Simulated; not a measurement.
# NaIrO3 (Cmcm): equation of state with a fit from a Python script

Where is the equilibrium volume of NaIrO3 (Cmcm), and how stiff is it? Wanted for NaIrO3 (Cmcm): an equation of state with a fit.

Program: an electronic-structure code, driven from Python. Level of theory: DFT LDA+U, plane waves, PAW. These are calculated values, not measurements.

**1. The system**

Symmetry: Cmcm, No. 63, orthorhombic system. Conventional cell: a = 3.077 Å, b = 10.144 Å, c = 7.162 Å, α = 90.00°, β = 90.00°, γ = 90.00°. Na (site symmetry m2m) has 8 O at 2.34 to 2.59 Å as nearest neighbours. Ir (site symmetry 2/m) has 6 O at 1.94 to 1.98 Å as nearest neighbours. Around O (site symmetry m2m) lie 2 Ir at 1.94 Å and 2 Na at 2.34 Å. O (site symmetry m) has 2 Ir at 1.98 Å and 3 Na at 2.47 to 2.59 Å as nearest neighbours.

No structure file is read: the coordinates are typed or built in the script.

**2. The script**

File eos_nairo3.py:

```python
import dft as az
import numpy as np

FILLING = "cold"
SCF_TOL = 1e-05
KGRID = (9, 9, 4)

vectors0 = np.array([
    [1.538541, -5.072058, 0.0],
    [1.538541, 5.072058, 0.0],
    [0.0, 0.0, 7.161738],
])
sites = [
    ("Na", (0.248424, 0.751576, 0.25)),
    ("Na", (0.751576, 0.248424, 0.75)),
    ("Ir", (0.5, 0.5, 0.5)),
    ("Ir", (0.5, 0.5, 0.0)),
    ("O", (0.574612, 0.425388, 0.25)),
    ("O", (0.425388, 0.574612, 0.75)),
    ("O", (0.884092, 0.115908, 0.440419)),
    ("O", (0.115908, 0.884092, 0.559581)),
    ("O", (0.884092, 0.115908, 0.059581)),
    ("O", (0.115908, 0.884092, 0.940419)),
]


def make_crystal(cell):
    crystal = az.Crystal(lattice=az.Lattice.of(cell))
    for symbol, position in sites:
        crystal = crystal.atom(symbol, position)
    return crystal

volumes, energies = [], []
for scale in np.linspace(0.88, 1.12, 7):
    cell = vectors0 * scale ** (1 / 3)
    setup = (
        make_crystal(cell).calculation()
        .functional(az.Functional.LDA)
        .basis(14 * az.Ha)
        .accuracy("medium")
        .occupations(FILLING)
        .hubbard("Ir", "d", u_eff=3.5)
        .mixing("anderson")
        .initial_density(normalization="cell")
        .scf(tolerance=SCF_TOL)
        .kpoints(*KGRID)
    )
    data = setup.run().report
    volumes.append(abs(np.linalg.det(cell)) / len(sites))
    energies.append(data["free_energy_ev"] / len(sites))
    print(f"V = {volumes[-1]:8.4f} A^3/atom  F = {energies[-1]:.5f} eV/atom")

x = np.array(volumes) ** (-2 / 3)
poly = np.polynomial.Polynomial.fit(x, energies, 3).convert()
roots = poly.deriv().roots()
x0 = min((r.real for r in roots if abs(r.imag) < 1e-9 and poly.deriv(2)(r.real) > 0), key=lambda r: abs(r - x.mean()))
v0 = x0 ** -1.5
b0 = 4 / 9 * poly.deriv(2)(x0) * v0 ** (-7 / 3) * 160.21766
b1 = 4 + 2 / 3 * x0 * poly.deriv(3)(x0) / poly.deriv(2)(x0)
print(f"V0 = {v0:.4f} A^3/atom, B0 = {b0:.1f} GPa, dB/dP = {b1:.2f}")
```

**3. The calls as engine input**

The engine receives this input (first run):

```yaml
crystal:
  lattice:
    - [1.4743591796610465, -4.860471883474831, 0.0]
    - [1.4743591796610465, 4.860471883474831, 0.0]
    - [0.0, 0.0, 6.862978732856222]
  atoms:
    - { symbol: Na, position: [0.248424, 0.751576, 0.25] }
    - { symbol: Na, position: [0.751576, 0.248424, 0.75] }
    - { symbol: Ir, position: [0.5, 0.5, 0.5] }
    - { symbol: Ir, position: [0.5, 0.5, 0.0] }
    - { symbol: O, position: [0.574612, 0.425388, 0.25] }
    - { symbol: O, position: [0.425388, 0.574612, 0.75] }
    - { symbol: O, position: [0.884092, 0.115908, 0.440419] }
    - { symbol: O, position: [0.115908, 0.884092, 0.559581] }
    - { symbol: O, position: [0.884092, 0.115908, 0.059581] }
    - { symbol: O, position: [0.115908, 0.884092, 0.940419] }
accuracy: medium
basis:
  ecutwfc: 380.959407443832
kpoints:
  mp_grid:
    grid: [9, 9, 4]
hamiltonian:
  xc: lda
  hubbard:
    - { species: Ir, l: d, u_eff: 3.5 }
scf:
  convergence:
    dr2_threshold: 1.0e-05
  mixing:
    algorithm: anderson
  occupations:
    method: cold
  initial_density:
    normalization: cell
```

**4. Running it**

The run is started by

```console
> python eos_nairo3.py
```

**Question.** Where does the minimum lie against the volume typed, and how stiff is the crystal?

As calculated:

| quantity | value |
| --- | --- |
| runs compared | 7 |
| range of energy | 148.65 meV/atom |
| lowest point, volume (Å³/atom) | 10.730 |
| equilibrium volume (fit) | 10.74 Å³/atom |
| bulk modulus (fit) | 217 GPa |

In words: A third-order Birch-Murnaghan fit through the 7 points has its minimum at 10.74 Å³ an atom, 3.9 % below the typed cell, with a bulk modulus of 217 GPa. From that minimum the energy rises by 61.1 meV an atom on the compressed side and 148.7 meV on the expanded side. Reading the output:
- The cutoff lies under the one recommended for these potentials.
- No spin polarisation was allowed.
- Shape and fractional positions are held along the curve, so the bulk modulus is an upper value where they are free to relax.
- Under the recommended cutoff a pressure can be off by several GPa, even in sign.
- U, its shell and the double counting are chosen to explore, and aren't derived for this compound.
- For a metal this k-point mesh is coarse: on a finer one energies can move by several to tens of meV an atom and pressures by half a GPa or more, differences at one mesh by less.
- A Hubbard U without spin forces both spins into the same orbitals, which can open a gap or pick a state that a spin-polarised run wouldn't.
- Spin-orbit coupling, which matters for elements this heavy, is left out.
- The structure comes from a database of computed cells and needn't be a stable or known phase.

Run times: 8 timed runs behind this (inputs of 10 atoms) took 24 s to 3.2 min of wall time each (median 27 s), on one thread of Arm Neoverse V1. The hosts were shared, so the times are rough. The program was a development build.
